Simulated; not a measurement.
**CdS: the crystal squeezed far**

How does CdS (zincblende type) answer strong compression? Methods of the runs shown: PAW. Its runs: cell relaxed at zero pressure (PAW); volume scaled by 1 (PAW); volume scaled by 0.94 (PAW); volume scaled by 0.88 (PAW); volume scaled by 0.8 (PAW); volume scaled by 0.72 (PAW); volume scaled by 0.64 (PAW); volume scaled by 0.55 (PAW and PAW (core large)).

Method: DFT r²SCAN, with the methods named in each step.

### Step 1. The starting structure

It takes space group F-43m (No. 216, cubic). The conventional cell has a = 5.826 Å, b = 5.826 Å, c = 5.826 Å, α = 90.00°, β = 90.00°, γ = 90.00°. Cd (site symmetry -43m) has 4 S at 2.52 Å in its first shell of neighbours. S (site symmetry -43m) has 4 Cd at 2.52 Å in its first shell of neighbours.

As a file:

```cif
data_structure
_symmetry_space_group_name_H-M 'F-43m'
_symmetry_Int_Tables_number 216
_cell_length_a 5.8263
_cell_length_b 5.8263
_cell_length_c 5.8263
_cell_angle_alpha 90.000
_cell_angle_beta 90.000
_cell_angle_gamma 90.000
_cell_volume 197.77
loop_
_atom_site_label
_atom_site_type_symbol
_atom_site_symmetry_multiplicity
_atom_site_Wyckoff_symbol
_atom_site_fract_x
_atom_site_fract_y
_atom_site_fract_z
_atom_site_occupancy
Cd1 Cd 4 a 0.00000 0.00000 0.00000 1
S1 S 4 d 0.25000 0.25000 0.75000 1
```

The file gives the conventional cell by its symmetry; the runs use the cell typed in the input.

Whether this phase is the stable one at these pressures isn't tested.

Atoms are numbered in the order of the input: Cd1, S2.

### Step 2. Cell relaxed at zero pressure, PAW

Contents of input.yaml:

```yaml
crystal:
  lattice:
    - [0.0, 2.9131338647, 2.9131338647]
    - [2.9131338647, 0.0, 2.9131338647]
    - [2.9131338647, 2.9131338647, 0.0]
  atoms:
    - { symbol: Cd, position: [0.0, 0.0, 0.0] }
    - { symbol: S, position: [0.25, 0.25, 0.25] }
kpoints:
  mp_grid: { grid: [13, 13, 13] }
scf:
  occupations: { method: fermi_dirac, width: 0.1 }
hamiltonian:
  xc: r2scan
  pseudopotentials: { kind: paw }
output:
  forces: true
  stress: true
relax:
  f_tol: 0.005
  max_steps: 40
  cell: {}
```

The run is started by

```console
$ dft run input.yaml --threads 1 --pin off --max-ram 2048MiB --backend cpu --events-out ev --progress --plain --runs-dir out
```

Log:

```text
Engine: dft
Pseudopotentials: kind: paw
Pseudopotential: Cd, paw, valence charge 20, recommended cutoff 500 eV (meta_gga)
Pseudopotential: S, paw, valence charge 6, recommended cutoff 500 eV (meta_gga)
Functional definition: r2SCAN
  parameter k0 = 0.174
  parameter k1 = 0.065
  parameter a1 = 4.9479
  exchange = r2scan_x(k0 = k0, k1 = k1, a1 = a1)
  correlation = r2scan_c
Crystal: 2 atoms, lattice volume = 49.444 Å³
Basis set: ecut = 500 eV, 1243 PW (Γ), exchange–correlation on 128×128×128 points (64 copies of the dense FFT grid, shifted against one another)
Bands: 17, of which v1, the nominal top of the filled ones, is band 13 counted from 1 (12 counted from 0)
Symmetry: 24 space group operations
Space group: F-43m (ITA 216), of the structure as read, at distance tolerance 3.7e-5 Å
k-points: 84 of 2197 (time reversal used)
Non-local potential: Cd, projectors of the file, l = 0: 3, l = 1: 2, l = 2: 2, l = 3: 1
Non-local potential: S, projectors of the file, l = 0: 2, l = 1: 2, l = 2: 2
PAW form: soft (Blöchl's): semilocal exchange-correlation on the pseudo side does not see the compensation charge
PAW frozen core: Cd, regenerated for the run's functional (the file was generated under x = pbe(κ = 0.804, μ = 0.2195149727645171), c = pbe(β = 0.06672455060314922))
PAW frozen core: S, regenerated for the run's functional (the file was generated under x = pbe(κ = 0.804, μ = 0.2195149727645171), c = pbe(β = 0.06672455060314922))
PAW one-centre angular grid: Cd, 590 points (default); XC on 160 Gauss nodes
PAW one-centre angular grid: S, 302 points (default); XC on 160 Gauss nodes
Initial density: superposition of atomic densities (neutral atoms: chi_scale 0, normalization atom), corrected by the library's trained network
Initial wavefunctions: pseudopotential atomic-orbital guess
Functional: x = r2scan, c = r2scan; τ floored in thin density (d = 2e-4 eV/Å³)
SCF iter   1: F=—  HF=-9175.591292 eV  |F-HF|=—  |Δ(HF+E_count)|=         —  Δρ=6.02e-3  dr2=9.57e-3  dr2_τ=1.63e-2  ethr=1.77e-3  ⟨swp⟩=5.2  Hψ=6933  notcnv=0
preconditioner: auto → none  [insulator: Δε(μ)=1.578 eV  Ē_g=13.110 eV  σ=0.100 eV  W_gap=1.00  n_scr=14 (ndim 8)  ℏωp=22.4 eV  f_vac=0.131  D(μ)=0.00/eV (n_scr^D=0)  ε∞_Penn≈3.9]
SCF iter   2: F=—  HF=-9175.602808 eV  |F-HF|=—  |Δ(HF+E_count)|=   1.15e-2  Δρ=3.10e-3  dr2=2.03e-3  dr2_τ=4.36e-4  ethr=3.68e-5  ⟨swp⟩=2.5  Hψ=3278  notcnv=0
SCF iter   3: F=—  HF=-9175.603477 eV  |F-HF|=—  |Δ(HF+E_count)|=   6.69e-4  Δρ=1.37e-3  dr2=4.45e-4  dr2_τ=5.30e-5  ethr=7.79e-6  ⟨swp⟩=2.0  Hψ=1979  notcnv=0
SCF iter   4: F=—  HF=-9175.603634 eV  |F-HF|=—  |Δ(HF+E_count)|=   1.57e-4  Δρ=6.18e-5  dr2=9.84e-7  dr2_τ=1.70e-7  ethr=1.71e-6  ⟨swp⟩=3.0  Hψ=2564  notcnv=0
SCF iter   5: F=—  HF=-9175.603623 eV  |F-HF|=—  |Δ(HF+E_count)|=   1.13e-5  Δρ=1.30e-5  dr2=3.93e-8  dr2_τ=1.11e-8  ethr=3.79e-9  ⟨swp⟩=2.0  Hψ=2185  notcnv=0
SCF iter   6: F=-9175.603623 eV  HF=-9175.603623 eV  |F-HF|=4.73e-11  |Δ(HF+E_count)|=   6.43e-8  Δρ=1.05e-6  dr2=3.99e-10  dr2_τ=7.14e-11  ethr=1.51e-10  ⟨swp⟩=2.0  Hψ=5040  notcnv=0
SCF 1 converged in 6 iterations: F = -9175.603623 eV  dr2 = 3.99e-10
relax step   1: F+E_penalty+E_count = -9175.60362261 eV  Δ(F+E_penalty+E_count) = +0.000e0 eV  max|allowed force component| = 1.388e-16 eV/Å  Δτ_max = 0.0000 Å  P = +1.697 GPa  Ω = 49.444 Å³  (6 SCF iters, dr2 threshold 1.00e-7 eV, accepted)
Crystal: 2 atoms, lattice volume = 50.783 Å³
Initial density: handed on by an earlier stage of this run
Initial wavefunctions: those handed on with the density
iter 1 solved again at ethr=2.25e-6 eV; its pass at ethr=3.10e-3 eV (dr2=5.86e-4 eV) is discarded
SCF iter   1: F=—  HF=-9175.588953 eV  |F-HF|=—  |Δ(HF+E_count)|=         —  Δρ=1.35e-3  dr2=6.36e-4  dr2_τ=1.88e-2  ethr=2.25e-6  ⟨swp⟩=1.3  Hψ=7989  notcnv=0
automatic band count: iteration 1 solves 16 bands in place of 17: the levels show a gap, and the empty bands left out lie too high to hold charge; the band table lists the bands solved (type scf.n_extra_bands for more)
preconditioner: auto → none  [insulator: Δε(μ)=1.570 eV  Ē_g=12.262 eV  σ=0.100 eV  W_gap=1.00  n_scr=14 (ndim 8)  ℏωp=22.1 eV  f_vac=0.139  D(μ)=0.00/eV (n_scr^D=0)  ε∞_Penn≈4.3]
SCF iter   2: F=—  HF=-9175.610168 eV  |F-HF|=—  |Δ(HF+E_count)|=   2.12e-2  Δρ=8.35e-4  dr2=4.89e-4  dr2_τ=2.27e-5  ethr=2.25e-6  ⟨swp⟩=2.6  Hψ=2727  notcnv=0
SCF iter   3: F=—  HF=-9175.610045 eV  |F-HF|=—  |Δ(HF+E_count)|=   1.23e-4  Δρ=3.40e-4  dr2=8.00e-5  dr2_τ=1.53e-6  ethr=1.88e-6  ⟨swp⟩=2.7  Hψ=1908  notcnv=0
SCF iter   4: F=—  HF=-9175.610036 eV  |F-HF|=—  |Δ(HF+E_count)|=   9.23e-6  Δρ=8.63e-5  dr2=2.53e-6  dr2_τ=1.14e-7  ethr=3.08e-7  ⟨swp⟩=2.0  Hψ=2100  notcnv=0
SCF iter   5: F=—  HF=-9175.610036 eV  |F-HF|=—  |Δ(HF+E_count)|=   2.63e-7  Δρ=2.54e-5  dr2=2.91e-7  dr2_τ=5.68e-9  ethr=9.72e-9  ⟨swp⟩=2.5  Hψ=2191  notcnv=0
SCF iter   6: F=-9175.610036 eV  HF=-9175.610036 eV  |F-HF|=1.85e-8  |Δ(HF+E_count)|=   6.36e-8  Δρ=8.83e-6  dr2=3.55e-8  dr2_τ=5.63e-10  ethr=7.69e-10  ⟨swp⟩=4.0  Hψ=4617  notcnv=0
SCF 2 converged in 6 iterations: F = -9175.610036 eV  dr2 = 3.55e-8
relax step   2: F+E_penalty+E_count = -9175.61003555 eV  Δ(F+E_penalty+E_count) = -6.413e-3 eV  max|allowed force component| = 4.857e-17 eV/Å  Δτ_max = 0.0000 Å  P = -0.025 GPa  Ω = 50.783 Å³  energy of the carried Pulay correction = -4.057e-4 eV  (6 SCF iters, dr2 threshold 2.00e-7 eV, accepted)
Initial wavefunctions: pseudopotential atomic-orbital guess (no wavefunctions were taken with the density)
iter 1 solved again at ethr=7.59e-8 eV; its pass at ethr=3.10e-3 eV (dr2=1.97e-5 eV) is discarded
SCF iter   1: F=—  HF=-9175.610478 eV  |F-HF|=—  |Δ(HF+E_count)|=         —  Δρ=5.05e-5  dr2=1.92e-7  dr2_τ=1.73e-6  ethr=7.59e-8  ⟨swp⟩=3.0  Hψ=10913  notcnv=0
preconditioner: auto → none  [insulator: Δε(μ)=1.543 eV  Ē_g=12.938 eV  σ=0.100 eV  W_gap=1.00  n_scr=14 (ndim 8)  ℏωp=22.1 eV  f_vac=0.134  D(μ)=0.00/eV (n_scr^D=0)  ε∞_Penn≈3.9]
SCF iter   2: F=—  HF=-9175.610478 eV  |F-HF|=—  |Δ(HF+E_count)|=   1.49e-7  Δρ=2.46e-5  dr2=4.09e-8  dr2_τ=5.45e-8  ethr=7.39e-10  ⟨swp⟩=2.9  Hψ=2174  notcnv=0
SCF iter   3: F=—  HF=-9175.610478 eV  |F-HF|=—  |Δ(HF+E_count)|=   1.21e-7  Δρ=3.58e-6  dr2=5.70e-9  dr2_τ=1.12e-9  ethr=1.57e-10  ⟨swp⟩=2.5  Hψ=2354  notcnv=0
SCF iter   4: F=—  HF=-9175.610478 eV  |F-HF|=—  |Δ(HF+E_count)|=  2.42e-10  Δρ=7.51e-7  dr2=1.04e-10  dr2_τ=3.82e-11  ethr=2.19e-11  ⟨swp⟩=2.1  Hψ=2178  notcnv=0
SCF iter   5: F=-9175.610478 eV  HF=-9175.610478 eV  |F-HF|=2.55e-11  |Δ(HF+E_count)|=  1.13e-10  Δρ=3.13e-7  dr2=1.88e-11  dr2_τ=1.02e-11  ethr=1.00e-12  ⟨swp⟩=5.8  Hψ=5936  notcnv=0
SCF 3 converged in 5 iterations: F = -9175.610478 eV  dr2 = 1.88e-11
relax step   3: F+E_penalty+E_count = -9175.61047804 eV  Δ(F+E_penalty+E_count) = -4.425e-4 eV  max|allowed force component| = 2.833e-17 eV/Å  Δτ_max = 0.0000 Å  P = -0.018 GPa  Ω = 50.783 Å³  stress off target by 1.81e-2 GPa  SCF on the basis re-selected at this cell (its energy is not comparable with the rows above)  (5 SCF iters)
basis re-selected at this cell: Δ(F+E_penalty+E_count) = -4.425e-4 eV, ΔP = +0.007 GPa vs the last step (what re-selecting the basis moved, of the pressure what is left beyond the Pulay correction that the steps carried, after the strain that the cell walked since its last selection, with what the two solves' SCF thresholds leave and, on support functions, any second-order correction that the steps lacked; it is no measure of the basis error at this ecutwfc). This SCF's stress stands 1.81e-2 GPa from its target on what of the cell is left free (relax.cell.stress_tol is 5.00e-2 GPa) and its largest allowed force component is 2.83e-17 eV/Å (relax.f_tol is 5.00e-3 eV/Å): within both
SCF converged after 5 iterations
Free energy (F): -9175.610478 eV
Harris-Foulkes:  -9175.610478 eV  (|F-HF|=2.55e-11)
Internal energy: -9175.610472 eV  (E = F + TS)
E sigma→0 (E₀):  -9175.610475 eV
Entropy (-TS):   -0.000006 eV (-0.003 meV/atom)
Fermi energy:    7.266017 eV
--- Per-component energies (eV) ---
  E_band       = -540.965742
  E_kinetic    = 611.701243
  E_local      = -4049.094099  (includes V_loc(G=0)·N_el)
  E_nonlocal   = 63.147488
  E_hartree    = 1859.183503
  E_xc         = -259.875668
  E_vxc        = -340.098945  (∫ρ·V_xc dr)
  E_paw        = -4715.918578  (= ΣΔE_a)
  E_vpaw       = -566.715368  (= ΣTr[D̂ρ^β])
  E_aug_tail   = 0.000007  (compensation charges beyond the density's cutoff)
  E_vtau       = 21.726663  (kinetic-family band-sum trace: ∫τ·v_τ [+ j·A + Jᵃ·Aᵃ] dr)
  E_ewald      = -2684.079832
  E_core_change = -0.674537  (= ΣΔE_core)
  E_smearing   = -0.000006  (= −TS)
  E_closure    = 0.000000  (closes the sum)
  Σ components = -9175.610478   (vs F -9175.610478, Δ=0.00e0)
--- Forces (eV/Å), atoms counted from 1 ---
  atom   1  Cd     0.00000000    -0.00000000    -0.00000000
  atom   2  S      0.00000000     0.00000000     0.00000000
  max |Σ_I F_I| component: 4.05e-17 eV/Å
--- Stress (GPa, compression-positive) ---
       -0.018052      -0.000000      -0.000000
       -0.000000      -0.018052       0.000000
       -0.000000      -0.000000      -0.018052
  P = ⅓ Tr σ = -0.0181 GPa (-0.181 kbar)
--- Relaxed structure (2 steps of the walk, 2 accepted, 1 SCFs on fresh bases) ---
  F+E_penalty+E_count = -9175.61047804 eV   max|allowed force component| = 2.833e-17 eV/Å   (the final SCF, on the basis selected at the relaxed cell)
  cell:  # Å, volume = 50.7835 Å³
    - [-3.8215290246716924e-34, 2.939211369443611, 2.939211369443611]
    - [2.939211369443611, 5.910631558158885e-33, 2.939211369443611]
    - [2.939211369443611, 2.939211369443611, 5.936108418323363e-33]
  atoms:
    - { symbol: Cd, position: [-5.61951674300328e-34, 3.6361578925315333e-34, 7.823248799082997e-34] }
    - { symbol: S, position: [0.24999999999999997, 0.24999999999999997, 0.24999999999999997] }
```

It took 86 s on 1 thread of Intel Xeon at 2.50GHz (Skylake/Cascade Lake), shared host; peak memory 0.57 GiB.

Step by step:

| step | energy from step 1 (eV/cell) | largest force component (eV/Å) | pressure (GPa) | volume (Å³) |
| --- | --- | --- | --- | --- |
| 1 | 0.0000 | 0.0000 | 1.70 | 49.44 |
| 2 | -0.0064 | 0.0000 | -0.03 | 50.78 |
| 3 | -0.0069 | 0.0000 | -0.02 | 50.78 |

Step 1 is the start. Step 3 repeats the geometry before on a plane-wave basis chosen anew for that cell, so the energy can jump there without any move; the table keeps such jumps.

| input's cell | before | after | change |
| --- | --- | --- | --- |
| a (Å) | 4.120 | 4.157 | +0.9 % |
| b (Å) | 4.120 | 4.157 | +0.9 % |
| c (Å) | 4.120 | 4.157 | +0.9 % |
| volume (Å³/atom) | 24.72 | 25.39 | +2.7 % |

### Step 3. Volume scaled by 1, PAW

Contents of input.yaml:

```yaml
crystal:
  lattice:
    - [0.0, 2.9392113694, 2.9392113694]
    - [2.9392113694, 0.0, 2.9392113694]
    - [2.9392113694, 2.9392113694, 0.0]
  atoms:
    - { symbol: Cd, position: [0.0, 0.0, 0.0] }
    - { symbol: S, position: [0.25, 0.25, 0.25] }
kpoints:
  mp_grid: { grid: [13, 13, 13] }
  band_path:
    path:
      - [0.0, 0.0, 0.0]
      - [-0.5, -0.5, 0.0]
      - [-0.375, -0.375, 0.25]
      - [-0.375, 0.0, 0.375]
      - [0.0, 0.0, 0.0]
      - [0.0, 0.0, 0.5]
      - [-0.5, -0.25, 0.25]
      - [-0.5, -0.5, 0.0]
    npoints: 8
scf:
  occupations: { method: fermi_dirac, width: 0.1 }
hamiltonian:
  xc: r2scan
  pseudopotentials: { kind: paw }
output:
  forces: true
  stress: true
  eigenvalues: true
  populations: true
  dos: { projected: true, de: 0.2, e_range: [-14, 8] }
```

The run is started by

```console
$ dft run input.yaml --threads 1 --pin off --max-ram 2048MiB --backend cpu --events-out ev --progress --plain --runs-dir out
```

Log:

```text
Engine: dft
Pseudopotentials: kind: paw
Pseudopotential: Cd, paw, valence charge 20, recommended cutoff 500 eV (meta_gga)
Pseudopotential: S, paw, valence charge 6, recommended cutoff 500 eV (meta_gga)
Functional definition: r2SCAN
  parameter k0 = 0.174
  parameter k1 = 0.065
  parameter a1 = 4.9479
  exchange = r2scan_x(k0 = k0, k1 = k1, a1 = a1)
  correlation = r2scan_c
Crystal: 2 atoms, lattice volume = 50.783 Å³
Basis set: ecut = 500 eV, 1243 PW (Γ), exchange–correlation on 128×128×128 points (64 copies of the dense FFT grid, shifted against one another)
Bands: 17, of which v1, the nominal top of the filled ones, is band 13 counted from 1 (12 counted from 0)
Symmetry: 24 space group operations
Space group: F-43m (ITA 216), of the structure as read, at distance tolerance 3.7e-5 Å
k-points: 84 of 2197 (time reversal used)
Non-local potential: Cd, projectors of the file, l = 0: 3, l = 1: 2, l = 2: 2, l = 3: 1
Non-local potential: S, projectors of the file, l = 0: 2, l = 1: 2, l = 2: 2
PAW form: soft (Blöchl's): semilocal exchange-correlation on the pseudo side does not see the compensation charge
PAW frozen core: Cd, regenerated for the run's functional (the file was generated under x = pbe(κ = 0.804, μ = 0.2195149727645171), c = pbe(β = 0.06672455060314922))
PAW frozen core: S, regenerated for the run's functional (the file was generated under x = pbe(κ = 0.804, μ = 0.2195149727645171), c = pbe(β = 0.06672455060314922))
PAW one-centre angular grid: Cd, 590 points (default); XC on 160 Gauss nodes
PAW one-centre angular grid: S, 302 points (default); XC on 160 Gauss nodes
Initial density: superposition of atomic densities (neutral atoms: chi_scale 0, normalization atom), corrected by the library's trained network
Initial wavefunctions: pseudopotential atomic-orbital guess
Functional: x = r2scan, c = r2scan; τ floored in thin density (d = 2e-4 eV/Å³)
SCF iter   1: F=—  HF=-9175.599105 eV  |F-HF|=—  |Δ(HF+E_count)|=         —  Δρ=5.95e-3  dr2=9.54e-3  dr2_τ=1.58e-2  ethr=1.77e-3  ⟨swp⟩=5.2  Hψ=6925  notcnv=0
preconditioner: auto → none  [insulator: Δε(μ)=1.518 eV  Ē_g=12.991 eV  σ=0.100 eV  W_gap=1.00  n_scr=14 (ndim 8)  ℏωp=22.1 eV  f_vac=0.140  D(μ)=0.00/eV (n_scr^D=0)  ε∞_Penn≈3.9]
SCF iter   2: F=—  HF=-9175.609664 eV  |F-HF|=—  |Δ(HF+E_count)|=   1.06e-2  Δρ=3.05e-3  dr2=2.02e-3  dr2_τ=4.35e-4  ethr=3.67e-5  ⟨swp⟩=2.6  Hψ=3328  notcnv=0
SCF iter   3: F=—  HF=-9175.610368 eV  |F-HF|=—  |Δ(HF+E_count)|=   7.04e-4  Δρ=1.31e-3  dr2=4.55e-4  dr2_τ=4.95e-5  ethr=7.77e-6  ⟨swp⟩=2.3  Hψ=2057  notcnv=0
SCF iter   4: F=—  HF=-9175.610488 eV  |F-HF|=—  |Δ(HF+E_count)|=   1.20e-4  Δρ=5.94e-5  dr2=7.84e-7  dr2_τ=1.52e-7  ethr=1.75e-6  ⟨swp⟩=3.0  Hψ=2550  notcnv=0
SCF iter   5: F=—  HF=-9175.610478 eV  |F-HF|=—  |Δ(HF+E_count)|=   9.83e-6  Δρ=1.34e-5  dr2=4.39e-8  dr2_τ=1.37e-8  ethr=3.02e-9  ⟨swp⟩=2.0  Hψ=2186  notcnv=0
SCF iter   6: F=-9175.610478 eV  HF=-9175.610478 eV  |F-HF|=3.75e-10  |Δ(HF+E_count)|=   6.89e-8  Δρ=7.00e-7  dr2=1.44e-10  dr2_τ=4.85e-11  ethr=1.69e-10  ⟨swp⟩=2.1  Hψ=5162  notcnv=0
SCF 1 converged in 6 iterations: F = -9175.610478 eV  dr2 = 1.44e-10
NSCF: frozen V_eff on 57 k-points
SCF converged after 6 iterations
Free energy (F): -9175.610478 eV
Harris-Foulkes:  -9175.610478 eV  (|F-HF|=3.75e-10)
Internal energy: -9175.610472 eV  (E = F + TS)
E sigma→0 (E₀):  -9175.610475 eV
Entropy (-TS):   -0.000006 eV (-0.003 meV/atom)
Fermi energy:    7.266011 eV
--- Per-component energies (eV) ---
  E_band       = -540.965865
  E_kinetic    = 611.701273
  E_local      = -4049.094225  (includes V_loc(G=0)·N_el)
  E_nonlocal   = 63.147534
  E_hartree    = 1859.183581
  E_xc         = -259.875678
  E_vxc        = -340.098960  (∫ρ·V_xc dr)
  E_paw        = -4715.918594  (= ΣΔE_a)
  E_vpaw       = -566.715302  (= ΣTr[D̂ρ^β])
  E_aug_tail   = 0.000007  (compensation charges beyond the density's cutoff)
  E_vtau       = 21.726666  (kinetic-family band-sum trace: ∫τ·v_τ [+ j·A + Jᵃ·Aᵃ] dr)
  E_ewald      = -2684.079832
  E_core_change = -0.674537  (= ΣΔE_core)
  E_smearing   = -0.000006  (= −TS)
  E_closure    = -0.000000  (closes the sum)
  Σ components = -9175.610478   (vs F -9175.610478, Δ=0.00e0)
--- Forces (eV/Å), atoms counted from 1 ---
  atom   1  Cd     0.00000000    -0.00000000     0.00000000
  atom   2  S     -0.00000000    -0.00000000     0.00000000
  max |Σ_I F_I| component: 9.25e-17 eV/Å
--- Stress (GPa, compression-positive) ---
       -0.018006      -0.000000      -0.000000
        0.000000      -0.018006       0.000000
       -0.000000       0.000000      -0.018006
  P = ⅓ Tr σ = -0.0180 GPa (-0.180 kbar)
--- Band table (eV; the first three rows and the last of 84) ---
  k-point 0: bands = ["-97.7192", "-57.8822", "-57.8822", "-57.8822", "-6.4015", "-1.5978", "-1.5978", "-1.5978", "-1.1260", "-1.1260", "6.3170", "6.3170", "6.3170", "7.8597", "13.3861", "13.3861", "13.3861"]
  k-point 1: bands = ["-97.7192", "-57.8823", "-57.8822", "-57.8822", "-6.3782", "-1.5891", "-1.5891", "-1.5768", "-1.1265", "-1.1265", "5.8673", "6.2704", "6.2704", "8.2483", "13.2416", "13.4676", "13.4676"]
  k-point 2: bands = ["-97.7193", "-57.8824", "-57.8822", "-57.8822", "-6.3136", "-1.5658", "-1.5658", "-1.5089", "-1.1266", "-1.1266", "5.0242", "6.1451", "6.1451", "8.8897", "13.0027", "13.6641", "13.6641"]
  k-point 83: bands = ["-97.7192", "-57.8827", "-57.8826", "-57.8825", "-5.8730", "-1.3682", "-1.3496", "-1.1686", "-1.1127", "-0.5332", "2.5309", "4.0201", "4.3282", "12.0113", "12.1139", "13.9536", "14.9994"]
--- Löwdin populations: 2 sites ---
  site symbol       q [e]
     0     Cd     18.6984
     1      S      7.1186
  spilling = 0.007039 (of n_electrons = 26.000000)
```

It took 36 s on 1 thread of Intel Xeon at 2.50GHz (Skylake/Cascade Lake), shared host; peak memory 0.55 GiB.

Result: pressure -0.02 GPa; gap 1.54 eV, direct at Γ.

At the corners of the path (eV, zero at the valence-band top):

| point | band 10 | band 11 | band 12 | band 13 | band 14 | band 15 | band 16 |
| --- | --- | --- | --- | --- | --- | --- | --- |
| Γ | -7.44 | 0.00 | 0.00 | 0.00 | 1.54 | 7.07 | 7.07 |
| X | -7.01 | -3.86 | -1.84 | -1.84 | 3.89 | 4.74 | 9.65 |
| U | -6.89 | -3.83 | -2.48 | -1.49 | 4.61 | 5.82 | 8.88 |
| K | -6.89 | -3.83 | -2.48 | -1.49 | 4.61 | 5.82 | 8.88 |
| Γ | -7.44 | 0.00 | 0.00 | 0.00 | 1.54 | 7.07 | 7.07 |
| L | -7.07 | -4.31 | -0.73 | -0.73 | 3.44 | 7.47 | 7.47 |
| W | -6.84 | -3.79 | -2.20 | -2.16 | 5.73 | 5.86 | 7.75 |
| X | -7.01 | -3.86 | -1.84 | -1.84 | 3.89 | 4.74 | 9.65 |

States per cell in windows of 1 eV (zero at the valence-band top; grid of 0.20 eV, so sharp peaks spill over the borders):

| from | to | total | Cd 4d | S 3p | Cd 5s |
| --- | --- | --- | --- | --- | --- |
| -10 | -9 | 0.00 | 0.00 | 0.00 | 0.00 |
| -9 | -8 | 0.00 | 0.00 | 0.00 | 0.00 |
| -8 | -7 | 9.63 | 9.19 | 0.31 | 0.04 |
| -7 | -6 | 0.37 | 0.33 | 0.00 | 0.00 |
| -6 | -5 | 0.00 | 0.00 | 0.00 | 0.00 |
| -5 | -4 | 0.20 | 0.00 | 0.14 | 0.05 |
| -4 | -3 | 1.40 | 0.06 | 0.91 | 0.37 |
| -3 | -2 | 0.99 | 0.05 | 0.81 | 0.06 |
| -2 | -1 | 2.25 | 0.12 | 2.00 | 0.03 |
| -1 | 0 | 1.17 | 0.08 | 1.06 | 0.01 |
| 0 | 1 | 0.00 | 0.00 | 0.00 | 0.00 |
| 1 | 2 | 0.01 | 0.00 | 0.00 | 0.00 |
| 2 | 3 | 0.08 | 0.00 | 0.02 | 0.04 |
| 3 | 4 | 0.46 | 0.00 | 0.09 | 0.25 |
| 4 | 5 | 1.32 | 0.00 | 0.23 | 0.50 |
| 5 | 6 | 1.13 | 0.00 | 0.18 | 0.28 |

### Step 4. Volume scaled by 0.94, PAW

input.yaml, as its differences from that of step 3:

```diff
@@ -2,5 +2,5 @@
   lattice:
-    - [0.0, 2.9392113694, 2.9392113694]
-    - [2.9392113694, 0.0, 2.9392113694]
-    - [2.9392113694, 2.9392113694, 0.0]
+    - [0.0, 2.8792106281, 2.8792106281]
+    - [2.8792106281, 0.0, 2.8792106281]
+    - [2.8792106281, 2.8792106281, 0.0]
   atoms:
```

The run is started by

```console
$ dft run input.yaml --threads 1 --pin off --max-ram 2048MiB --backend cpu --events-out ev --progress --plain --runs-dir out
```

Log, shortened:

```text
[...]
Pseudopotentials: kind: paw
Pseudopotential: Cd, paw, valence charge 20, recommended cutoff 500 eV (meta_gga)
Pseudopotential: S, paw, valence charge 6, recommended cutoff 500 eV (meta_gga)
Functional definition: r2SCAN
[...]
Crystal: 2 atoms, lattice volume = 47.736 Å³
Basis set: ecut = 500 eV, 1243 PW (Γ), exchange–correlation on 120×120×120 points (64 copies of the dense FFT grid, shifted against one another)
[...]
       -0.000000       0.000000       4.275999
  P = ⅓ Tr σ = 4.2760 GPa (42.760 kbar)
--- Band table (eV; the first three rows and the last of 84) ---
  k-point 0: bands = ["-96.9488", "-57.1126", "-57.1126", "-57.1126", "-5.9126", "-0.9424", "-0.9424", "-0.9424", "-0.3784", "-0.3784", "7.2045", "7.2045", "7.2045", "8.8862", "14.2519", "14.2519", "14.2519"]
[...]
--- Löwdin populations: 2 sites ---
  site symbol       q [e]
     0     Cd     18.6850
     1      S      7.1260
  spilling = 0.007271 (of n_electrons = 26.000000)
```

Run time: 34 s. Hardware: 1 thread of Intel Xeon at 2.50GHz (Skylake/Cascade Lake), shared host; peak memory 0.52 GiB.

Result: pressure 4.28 GPa; gap 1.68 eV, direct at Γ.

(Continued in part 2 of 3.)
